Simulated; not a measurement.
# Al7Co: random occupations of a lattice

Aim: for Al7Co, place the elements on a lattice in several ways and compare the relaxed cells.

Method: DFT r2SCAN, scalar-relativistic, plane waves, PAW.

**1. The structure to begin with**

The cell holds 16 atoms (Al14Co2): a = 6.899 Å, b = 6.899 Å, c = 6.899 Å, α = 109.47°, β = 109.47°, γ = 109.47°.

The sites of an ideal fcc lattice, at a guessed lattice constant, take 14 Al, 2 Co (sublattices apart by semicolons), with a shake of 0.02 Å. Warren-Cowley parameters of the first shell (negative: unlike neighbours preferred): Al-Co -0.14. In a cell this small the draw can fall short of the order aimed at.

As a file:

```
Al Co
1.0
    -3.98326    3.98326   -3.98326
     3.98326    3.98326    3.98326
     3.98326   -3.98326   -3.98326
Al Co
14 2
Cartesian
  1.9989 -1.9797 -3.9895
  -0.0157 1.9934 -5.9520
  0.0419 0.0029 -3.9975
  2.0271 0.0019 -2.0047
  4.0137 2.0189 -1.9988
  0.0104 3.9694 -3.9911
  -0.0202 2.0379 -1.9944
  1.9827 4.0025 -2.0202
  0.0092 -0.0013 -0.0070
  1.9863 1.9857 0.0030
  3.9554 1.9971 1.9898
  -1.9453 3.9936 -2.0052
  0.0094 3.9509 -0.0065
  2.0225 3.9673 1.9939
  2.0041 1.9881 -3.9916
  -1.9982 1.9993 -3.9969
```

**2. Relaxing on a coarse mesh**

Cell and atoms move without symmetry, on a coarse mesh with loose thresholds.

input.yaml reads:

```yaml
crystal:
  lattice:
    - [-3.9832634, 3.9832634, -3.9832634]
    - [3.9832634, 3.9832634, 3.9832634]
    - [3.9832634, -3.9832634, -3.9832634]
  atoms:
    - { symbol: Al, position: [0.2522820255, 0.0024128239, 0.7517003029] }
    - { symbol: Al, position: [0.9973575881, 0.2482538419, 0.7451587084] }
    - { symbol: Al, position: [0.5021481181, 0.0056219564, 0.507045683] }
    - { symbol: Al, position: [0.2518753183, 0.2546902219, 0.5060882946] }
    - { symbol: Al, position: [0.5043240701, 0.7572449193, 0.7547318666] }
    - { symbol: Al, position: [0.9992507799, 0.4995733772, 0.5022966619] }
    - { symbol: Al, position: [0.5061558148, 0.2532763113, 0.2478079249] }
    - { symbol: Al, position: [0.7559965542, 0.7512889579, 0.5024598235] }
    - { symbol: Al, position: [0.0007188679, 0.0009887798, 0.0020305256] }
    - { symbol: Al, position: [0.248872942, 0.4985870205, 0.2489494342] }
    - { symbol: Al, position: [0.0009138934, 0.7471956498, 0.2467354992] }
    - { symbol: Al, position: [0.7530086423, 0.2571190217, 0.0075220656] }
    - { symbol: Al, position: [0.4967531327, 0.4971134908, 0.0019891237] }
    - { symbol: Al, position: [0.247703067, 0.7518593037, 0.0035809203] }
    - { symbol: Co, position: [0.7506064904, 0.5011282158, 0.7526125295], spin: 3.0 }
    - { symbol: Co, position: [0.7526736723, 0.0001355744, 0.2508919378], spin: 3.0 }
  symmetry: { detect: false }
basis:
  ecutwfc: 500
kpoints:
  mp_grid: { grid: [2, 2, 2], shift: [0.5, 0.5, 0.5] }
hamiltonian:
  xc: r2scan
scf:
  occupations: { method: gaussian, width: 0.1 }
  lower_state_search: "off"
output:
  forces: true
  stress: true
  eigenvalues: true
  populations: true
magnetization:
  spin_polarized: true
relax:
  adjacent_minimum: "off"
  f_tol: 0.04
  max_steps: 50
  cell: { stress_tol: 0.3 }
```

Launch:

```
$ dft run input.yaml --threads 4 --pin off --max-ram 9216MiB --backend cpu --events-out ev --progress --plain --runs-dir out
```

Standard output (excerpt; [...] marks lines left out):

```text
Warning: RAYON_NUM_THREADS=4 ignored (pool sized by the plan → 4); use --threads N
[...]
Pseudopotentials: kind: paw
Pseudopotential: Al, paw, valence charge 3, recommended cutoff 500 eV (meta_gga), Al.paw
Pseudopotential: Co, paw, valence charge 17, recommended cutoff 500 eV (meta_gga), Co.paw
Functional definition: r2SCAN
[...]
Crystal: 16 atoms, lattice volume = 252.800 Å³
Basis set: ecut = 500 eV, 6459 PW (Γ), exchange–correlation on 216×216×216 points (64 copies of the dense FFT grid, shifted against one another)
Bands: 57, of which v1, the nominal top of the filled ones, is band 38 counted from 1 (37 counted from 0)
Symmetry: 1 space group operations
k-points: 4 of 8 (time reversal used)
[...]
Starting moments: Σ|m| = 6 μB on 2 of 16 sites
[...]
SCF iter   1: F=-17806.009136 eV  HF=-17827.237855 eV  |F-HF|=2.12e1  |Δ(HF+E_count)|=         —  Δρ=1.18e-1 (↑2.67e-2 ↓1.18e-1)  dr2=2.76e1  dr2_τ=1.99e-1  dr2_m=1.15e1  M=1.757 μB ∫|m|=3.053 μB  β_m=0.30  ethr=3.10e-3  ⟨swp⟩=7.4  Hψ=2072  notcnv=0  defer=9
[...]
spin=Collinear: Kerker preconditioning applied to the charge; magnetization (m = ρ↑ − ρ↓) channel mixes plain (no charge-response kernel on spin).
[...]
spin-set hold released at iteration 3 (the charge has settled, or the pull on large starting moments outlasts its swing): the magnetisation degrees of freedom join the quasi-Newton model from the next iteration; the mixer history was flushed
[...]
relax step   1: F+E_penalty+E_count = -17827.41520985 eV  Δ(F+E_penalty+E_count) = +0.000e0 eV  max|allowed force component| = 3.431e-1 eV/Å  Δτ_max = 0.0000 Å  P = -5.956 GPa  Ω = 252.800 Å³  (24 SCF iters, dr2 threshold 1.00e-7 eV, accepted)
Crystal: 16 atoms, lattice volume = 231.182 Å³
[...]
Starting moments: Σ|m| = 6 μB on 2 of 16 sites; this step starts from the density that it was given
[...]
SCF iter   1: F=-17827.632101 eV  HF=-17827.242461 eV  |F-HF|=3.90e-1  |Δ(HF+E_count)|=         —  Δρ=1.05e-2 (↑1.00e-2 ↓1.05e-2)  dr2=1.41e-1  dr2_τ=2.02e-1  dr2_m=2.08e-1  M=1.310 μB ∫|m|=2.988 μB  β_m=1.07  ethr=1.85e-4  ⟨swp⟩=2.1  Hψ=2792  notcnv=0
```

**3. The output, continued: elements placed on the fcc lattice with unlike neighbours**

Output, continued (excerpt; [...] marks lines left out):

```text
[...]
spin=Collinear: Kerker preconditioning applied to the charge; magnetization (m = ρ↑ − ρ↓) channel mixes plain (no charge-response kernel on spin).
SCF iter   2: F=-17827.692483 eV  HF=-17827.735468 eV  |F-HF|=4.30e-2  |Δ(HF+E_count)|=   4.93e-1  Δρ=2.30e-3 (↑1.99e-3 ↓2.30e-3)  dr2=7.56e-2  dr2_τ=3.70e-4  dr2_m=1.45e-3  M=1.308 μB ∫|m|=2.918 μB  β_m=1.20  ethr=1.85e-4  ⟨swp⟩=2.0  Hψ=944  notcnv=0  κ⁻¹=1.0e0(r=1)
[...]
relax step   2: F+E_penalty+E_count = -17827.74621393 eV  Δ(F+E_penalty+E_count) = -3.310e-1 eV  max|allowed force component| = 2.307e-1 eV/Å  Δτ_max = 0.0649 Å  P = +3.053 GPa  Ω = 231.182 Å³  energy of the carried Pulay correction = +2.757e-3 eV  (18 SCF iters, dr2 threshold 1.60e-6 eV, accepted)
[...]
relax step   3: F+E_penalty+E_count = -17827.84136585 eV  Δ(F+E_penalty+E_count) = -9.515e-2 eV  max|allowed force component| = 3.267e-2 eV/Å  Δτ_max = 0.0220 Å  P = -0.277 GPa  Ω = 237.930 Å³  energy of the carried Pulay correction = +1.870e-3 eV  (14 SCF iters, dr2 threshold 1.60e-6 eV, accepted)
[...]
relax step   4: F+E_penalty+E_count = -17827.84406227 eV  Δ(F+E_penalty+E_count) = -2.696e-3 eV  max|allowed force component| = 1.897e-2 eV/Å  Δτ_max = 0.0045 Å  P = -0.133 GPa  Ω = 237.380 Å³  energy of the carried Pulay correction = +1.941e-3 eV  (12 SCF iters, dr2 threshold 1.16e-6 eV, accepted)
Basis set: ecut = 500 eV, 6031 PW (Γ), exchange–correlation on 200×200×200 points (64 copies of the dense FFT grid, shifted against one another)
[...]
spin=Collinear: Kerker preconditioning applied to the charge; magnetization (m = ρ↑ − ρ↓) channel mixes plain (no charge-response kernel on spin).
[...]
SCF iter   4: F=-17827.842569 eV  HF=-17827.842572 eV  |F-HF|=2.99e-6  |Δ(HF+E_count)|=   3.12e-7  Δρ=2.99e-5 (↑2.43e-5 ↓2.99e-5)  dr2=5.16e-6  dr2_τ=1.03e-7  dr2_m=2.42e-8  M=1.387 μB ∫|m|=2.511 μB  β_m=1.20  ethr=2.64e-9  ⟨swp⟩=2.0  Hψ=749  notcnv=0  κ⁻¹=1.9e-4(r=3)
```

**4. The log goes on: elements placed on the fcc lattice with unlike neighbours**

Output, continued:

```text
SCF iter   5: F=-17827.842571 eV  HF=-17827.842572 eV  |F-HF|=6.84e-7  |Δ(HF+E_count)|=   5.97e-8  Δρ=1.62e-5 (↑6.88e-6 ↓1.62e-5)  dr2=9.71e-7  dr2_τ=8.31e-9  dr2_m=6.09e-8  M=1.387 μB ∫|m|=2.511 μB  β_m=1.20  ethr=2.64e-9  ⟨swp⟩=2.0  Hψ=628  notcnv=0  κ⁻¹=1.1e-4(r=4)
SCF iter   6: F=-17827.842570 eV  HF=-17827.842572 eV  |F-HF|=2.00e-6  |Δ(HF+E_count)|=   9.77e-8  Δρ=2.64e-5 (↑1.27e-5 ↓2.64e-5)  dr2=3.14e-6  dr2_τ=7.50e-9  dr2_m=1.04e-7  M=1.387 μB ∫|m|=2.510 μB  β_m=1.20  ethr=1.28e-9  ⟨swp⟩=1.1  Hψ=457  notcnv=0  κ⁻¹=7.9e-5(r=5)
SCF iter   7: F=-17827.842571 eV  HF=-17827.842572 eV  |F-HF|=1.16e-6  |Δ(HF+E_count)|=   4.46e-8  Δρ=1.98e-5 (↑9.22e-6 ↓1.98e-5)  dr2=1.80e-6  dr2_τ=4.21e-9  dr2_m=6.15e-8  M=1.387 μB ∫|m|=2.510 μB  β_m=1.20  ethr=1.28e-9  ⟨swp⟩=1.0  Hψ=456  notcnv=0  κ⁻¹=1.3e-5(r=6)
SCF iter   8: F=-17827.842572 eV  HF=-17827.842572 eV  |F-HF|=1.29e-7  |Δ(HF+E_count)|=   3.70e-8  Δρ=6.30e-6 (↑2.13e-6 ↓6.30e-6)  dr2=1.88e-7  dr2_τ=4.41e-10  dr2_m=1.01e-8  M=1.387 μB ∫|m|=2.510 μB  β_m=1.20  ethr=1.28e-9  ⟨swp⟩=1.1  Hψ=457  notcnv=0  κ⁻¹=3.4e-6(r=7)
SCF iter   9: F=-17827.842572 eV  HF=-17827.842572 eV  |F-HF|=6.89e-8  |Δ(HF+E_count)|=   2.76e-9  Δρ=4.99e-6 (↑1.44e-6 ↓4.99e-6)  dr2=1.08e-7  dr2_τ=3.23e-10  dr2_m=7.26e-9  M=1.387 μB ∫|m|=2.510 μB  β_m=1.20  ethr=2.47e-10  ⟨swp⟩=1.0  Hψ=456  notcnv=0  κ⁻¹=3.4e-6(r=8)
SCF iter  10: F=-17827.842572 eV  HF=-17827.842572 eV  |F-HF|=2.73e-9  |Δ(HF+E_count)|=   1.22e-8  Δρ=1.64e-6 (↑4.05e-7 ↓1.64e-6)  dr2=5.98e-9  dr2_τ=8.75e-11  dr2_m=1.68e-9  M=1.387 μB ∫|m|=2.510 μB  β_m=1.20  ethr=1.42e-10  ⟨swp⟩=1.5  Hψ=491  notcnv=0  κ⁻¹=1.2e-6(r=8)
SCF iter  11: F=-17827.842572 eV  HF=-17827.842572 eV  |F-HF|=4.31e-9  |Δ(HF+E_count)|=   1.08e-8  Δρ=1.39e-6 (↑1.18e-6 ↓1.39e-6)  dr2=1.13e-8  dr2_τ=1.46e-10  dr2_m=6.39e-11  M=1.388 μB ∫|m|=2.510 μB  β_m=1.20  ethr=7.58e-12  ⟨swp⟩=4.8  Hψ=1406  notcnv=0  κ⁻¹=8.4e-7(r=8)
SCF iter  12: F=-17827.842572 eV  HF=-17827.842572 eV  |F-HF|=8.69e-10  |Δ(HF+E_count)|=   2.41e-9  Δρ=5.02e-7 (↑1.34e-7 ↓5.02e-7)  dr2=5.03e-10  dr2_τ=4.90e-12  dr2_m=1.32e-10  M=1.388 μB ∫|m|=2.510 μB  ethr=7.58e-12  ⟨swp⟩=2.0  Hψ=1281  notcnv=0
SCF 5 converged in 12 iterations: F = -17827.842572 eV  dr2 = 5.03e-10
relax step   5: F+E_penalty+E_count = -17827.84257186 eV  Δ(F+E_penalty+E_count) = +1.490e-3 eV  max|allowed force component| = 1.896e-2 eV/Å  Δτ_max = 0.0000 Å  P = -0.140 GPa  Ω = 237.380 Å³  stress off target by 1.96e-1 GPa  SCF on the basis re-selected at this cell (its energy is not comparable with the rows above)  (12 SCF iters)
basis re-selected at this cell: Δ(F+E_penalty+E_count) = +1.490e-3 eV, ΔP = -0.007 GPa vs the last step (what re-selecting the basis moved, of the pressure what is left beyond the Pulay correction that the steps carried, after the strain that the cell walked since its last selection, with what the two solves' SCF thresholds leave and, on support functions, any second-order correction that the steps lacked; it is no measure of the basis error at this ecutwfc). The dense FFT grid was sized anew with the basis: this SCF ran on 50×50×50 points, the steps before it on 54×54×54, so part of this shift can come from that change (see relax.cell in the input reference). This SCF's stress stands 1.96e-1 GPa from its target on what of the cell is left free (relax.cell.stress_tol is 3.00e-1 GPa) and its largest allowed force component is 1.90e-2 eV/Å (relax.f_tol is 4.00e-2 eV/Å): within both
SCF converged after 12 iterations
Stability not checked: this state was not tested for a lower state beside it, because the mixer in use, unlike msr1, does not test its closes by its own steps (another_mixer; see scf.mixing.algorithm and scf.lower_state_search)
Magnetization: 1.3875 μB (38.6938 up, 37.3062 down)
Absolute magnetization: 2.5167 μB (∫|ρ↑−ρ↓|, with the PAW one-centre terms)
Spin contamination: 0.3064 ħ² per cell (⟨S²⟩ above its minimum at these occupations)
Per-site moments (μB) at R_I (Å): [(0.0332428406244071, 1.1270958693202031), (-0.015283886358921904, 1.1156015651647466), (-0.015293113501840821, 1.1156214259130917), (0.0025373791877749225, 1.1269669136292246), (-0.015255706674017086, 1.1157204857610536), (-0.015293171589115253, 1.1155259526371992), (-0.015177000781389886, 1.1155259526371992), (0.0026994381523252676, 1.1270958693202031), (-0.015177397063131256, 1.1157204857610536), (0.03376785888075464, 1.1276360144033828), (-0.015315497373148136, 1.1158667934773001), (0.0021385079845073485, 1.1263094641393436), (-0.015089799573005802, 1.1160129825487288), (0.0025538214993391433, 1.1258590320716704), (0.8005175820606253, 1.1258590320716704), (0.7969607658381362, 1.1269669136292246)]
Free energy (F): -17827.842572 eV
Harris-Foulkes:  -17827.842572 eV  (|F-HF|=8.69e-10)
Internal energy: -17827.809794 eV  (E = F + TS)
E sigma→0 (E₀):  -17827.826183 eV
Entropy (-TS):   -0.032778 eV (-2.049 meV/atom)
Fermi energy:    9.447745 eV
--- Per-component energies (eV) ---
  E_band       = -637.931756
  E_kinetic    = 1246.141262
  E_local      = -9822.026742  (includes V_loc(G=0)·N_el)
  E_nonlocal   = 1055.756173
  E_hartree    = 4405.102448
  E_xc         = -833.101250
  E_vxc        = -901.612830  (∫ρ·V_xc dr)
  E_paw        = -9677.602316  (= ΣΔE_a)
  E_vpaw       = -1073.503252  (= ΣTr[D̂ρ^β])
  E_aug_tail   = 0.000059  (compensation charges beyond the density's cutoff)
  E_vtau       = 47.111393  (kinetic-family band-sum trace: ∫τ·v_τ [+ j·A + Jᵃ·Aᵃ] dr)
  E_ewald      = -4200.647505
  E_core_change = -1.431925  (= ΣΔE_core)
  E_smearing   = -0.032778  (= −TS)
  E_closure    = 0.000000  (closes the sum)
  Σ components = -17827.842572   (vs F -17827.842572, Δ=0.00e0)
--- Forces (eV/Å), atoms counted from 1 ---
  atom   1  Al    -0.00197439     0.00154783    -0.00109716
  atom   2  Al     0.01153863    -0.00203588    -0.01704031
  atom   3  Al    -0.01896259    -0.01020241     0.00450364
  atom   4  Al    -0.00568176     0.00467639     0.00133513
  atom   5  Al    -0.01307903    -0.00442376     0.01246224
  atom   6  Al    -0.00350003     0.01842429    -0.00133311
  atom   7  Al     0.01646182    -0.00822942     0.00805821
  atom   8  Al     0.00189126    -0.00737791     0.00704550
  atom   9  Al    -0.00163387     0.01203586    -0.00014857
  atom  10  Al     0.00736080     0.00455378    -0.00335778
  atom  11  Al     0.01027149    -0.00019447    -0.01766591
  atom  12  Al    -0.00503562    -0.00089303    -0.00099321
  atom  13  Al     0.00347563    -0.00125279     0.00423827
  atom  14  Al    -0.00281375     0.00250971    -0.00835441
  atom  15  Co     0.00140186     0.00033727     0.01060046
  atom  16  Co     0.00027532    -0.00946252     0.00173011
  max |Σ_I F_I| component: 1.69e-5 eV/Å
--- Stress (GPa, compression-positive) ---
       -0.049754      -0.001011      -0.004160
       -0.001010      -0.190891      -0.009168
       -0.004165      -0.009168      -0.180169
  P = ⅓ Tr σ = -0.1403 GPa (-1.403 kbar)
--- Band table (eV; the first three rows and the last of 8) ---
  k-point 0 ↑: bands = ["-89.4138", "-89.4092", "-51.4832", "-51.4789", "-51.1411", "-51.1411", "-51.1398", "-51.1330", "-0.8851", "-0.8738", "-0.4169", "-0.4156", "3.7310", "3.7351", "4.0077", "4.0083", "4.1348", "4.1363", "4.2449", "4.2564", "4.6159", "4.6234", "4.7628", "4.7643", "6.8388", "6.8439", "6.9964", "6.9993", "7.0626", "7.0648", "7.6960", "7.6991", "8.0130", "8.0144", "9.1265", "9.1280", "9.2944", "9.2950", "9.7205", "9.7213", "9.7491", "9.7523", "10.4772", "10.4799", "10.5809", "10.5947", "13.4996", "13.5065", "13.9707", "13.9722", "14.3894", "14.3943", "14.5709", "14.5826", "14.6874", "14.6905", "14.8842"]
  k-point 1 ↑: bands = ["-89.4138", "-89.4092", "-51.4832", "-51.4789", "-51.1411", "-51.1411", "-51.1398", "-51.1330", "-1.9333", "0.3126", "0.4852", "0.7073", "0.8840", "2.5376", "3.0554", "3.0953", "3.2580", "3.4996", "4.9876", "5.2059", "5.5962", "5.8885", "6.4409", "6.6411", "6.7548", "6.7627", "6.8099", "6.9479", "7.0401", "7.5398", "7.7269", "7.7473", "7.7993", "8.1580", "8.4253", "8.8105", "8.9800", "9.0652", "9.1365", "9.7202", "9.7900", "10.2463", "10.2669", "10.7245", "11.0469", "11.7322", "12.1088", "12.4342", "12.6080", "12.8050", "13.5445", "14.0447", "14.2019", "14.4251", "14.8967", "14.9574", "15.2815"]
  k-point 2 ↑: bands = ["-89.4138", "-89.4092", "-51.4832", "-51.4789", "-51.1411", "-51.1411", "-51.1398", "-51.1330", "-1.9325", "0.3134", "0.4820", "0.7081", "0.8826", "2.5350", "3.0534", "3.0916", "3.2649", "3.4994", "4.9941", "5.2087", "5.6001", "5.8939", "6.4410", "6.6408", "6.7561", "6.7623", "6.8073", "6.9493", "7.0321", "7.5411", "7.7294", "7.7471", "7.7989", "8.1588", "8.4217", "8.8075", "8.9810", "9.0706", "9.1407", "9.7204", "9.7853", "10.2361", "10.2565", "10.7191", "11.0424", "11.7231", "12.1110", "12.4416", "12.5964", "12.8048", "13.5591", "14.0444", "14.2049", "14.4189", "14.8948", "14.9637", "15.2785"]
  k-point 3 ↓: bands = ["-88.1435", "-88.1427", "-50.0335", "-50.0318", "-49.9964", "-49.9959", "-49.9955", "-49.9943", "-1.9625", "0.3963", "0.4577", "0.4625", "1.2580", "2.7216", "2.7914", "3.1252", "3.1276", "3.6686", "5.0216", "5.0257", "5.1186", "5.8401", "6.7387", "6.7441", "7.1802", "7.2596", "7.3785", "7.5193", "7.7240", "7.7292", "8.2657", "8.3126", "8.7215", "8.7235", "8.9506", "9.3394", "9.4069", "9.6207", "9.6233", "9.8391", "10.1744", "10.1813", "10.8033", "11.0612", "12.0188", "12.0257", "12.3896", "12.7616", "12.7720", "12.8374", "12.8879", "13.9537", "14.1518", "14.9814", "14.9896", "14.9924", "14.9941"]
--- Relaxed structure (4 steps of the walk, 4 accepted, 1 SCFs on fresh bases) ---
  F+E_penalty+E_count = -17827.84257186 eV   max|allowed force component| = 1.896e-2 eV/Å   (the final SCF, on the basis selected at the relaxed cell)
  cell:  # Å, volume = 237.3797 Å³
    - [-3.9689842839370013, 3.867993936804224, -3.8659907273320453]
    - [3.969096769114786, 3.8686166648113818, 3.8665009701614177]
    - [3.967973115201627, -3.868504179633597, -3.865489801426044]
  atoms:
    - { symbol: Al, position: [0.25111871442971123, 0.0015419911870313751, 0.7518524732618778] }
    - { symbol: Al, position: [0.9985351926173814, 0.2510423641829602, 0.7486105711320143] }
    - { symbol: Al, position: [0.5039673799818845, 0.005078591369699858, 0.5027708260209451] }
    - { symbol: Al, position: [0.25136472818743694, 0.25178791973271075, 0.5021212790084375] }
    - { symbol: Al, position: [0.5044293865838414, 0.7524954594214183, 0.7558925715298347] }
    - { symbol: Al, position: [0.9984471735279412, 0.4990712250621717, 0.5021428252036864] }
    - { symbol: Al, position: [0.5039193994312112, 0.250847419977797, 0.25364175828515073] }
    - { symbol: Al, position: [0.751459724204244, 0.7516218348871221, 0.5020767737287641] }
    - { symbol: Al, position: [-0.00095770052022199, -0.0006407664449408061, 0.0018600314714428854] }
    - { symbol: Al, position: [0.25129889855666976, 0.5014263181785543, 0.25181002944692044] }
    - { symbol: Al, position: [-0.001951476890031889, 0.7516058822754945, 0.24872084364181535] }
    - { symbol: Al, position: [0.7514004869690989, 0.2519284429397505, 0.002003552494577926] }
    - { symbol: Al, position: [0.5033050953132965, 0.5033224060053834, 0.001666039475688693] }
    - { symbol: Al, position: [0.2508257311186757, 0.7514707474549523, 0.0017893315056040915] }
    - { symbol: Co, position: [0.7517155371052044, 0.5016472609464591, 0.752478070259599] }
    - { symbol: Co, position: [0.7517627063836562, 0.0022423691234361733, 0.2521643252336411] }
--- Löwdin populations: 16 sites ---
  site symbol       q [e]    m [muB]
     0     Al      2.9814     0.0707
     1     Al      2.9895    -0.0431
     2     Al      2.9903    -0.0436
     3     Al      3.0056     0.0096
     4     Al      2.9909    -0.0434
     5     Al      2.9901    -0.0435
     6     Al      2.9895    -0.0430
     7     Al      3.0060     0.0096
     8     Al      2.9889    -0.0432
     9     Al      2.9827     0.0698
    10     Al      2.9907    -0.0433
    11     Al      3.0051     0.0091
    12     Al      2.9888    -0.0431
    13     Al      3.0055     0.0096
    14     Co     16.5663     0.7914
    15     Co     16.5666     0.7880
  spilling = 0.012661 (of n_electrons = 76.000000)
```

Run time: 2.7 min. Hardware: 4 threads of Arm Neoverse V2, shared host; peak memory 1.2 GiB.

The steps of the relaxation:

| step | energy from step 1 (eV/cell) | largest force component (eV/Å) | pressure (GPa) | volume (Å³) |
| --- | --- | --- | --- | --- |
| 1 | 0.0000 | 0.3431 | -5.96 | 252.80 |
| 2 | -0.3310 | 0.2307 | 3.05 | 231.18 |
| 3 | -0.4262 | 0.0327 | -0.28 | 237.93 |
| 4 | -0.4289 | 0.0190 | -0.13 | 237.38 |
| 5 | -0.4274 | 0.0190 | -0.14 | 237.38 |

Step 1 is the start. Step 5 repeats the geometry before on a plane-wave basis chosen anew for that cell, so the energy can jump there without any move; the table keeps such jumps.

| input's cell | before | after | change |
| --- | --- | --- | --- |
| a (Å) | 6.899 | 6.757 | -2.1 % |
| b (Å) | 6.899 | 6.758 | -2.0 % |
| c (Å) | 6.899 | 6.757 | -2.1 % |
| α (°) | 109.47 | 108.07 | -1.40° |
| β (°) | 109.47 | 110.20 | +0.73° |
| γ (°) | 109.47 | 110.16 | +0.69° |
| volume (Å³/atom) | 15.80 | 14.84 | -6.1 % |

The largest move, 0.05 Å, apart from the change of the cell, is shared by several atoms, Al7 among them.

[end of part 1 of 2]
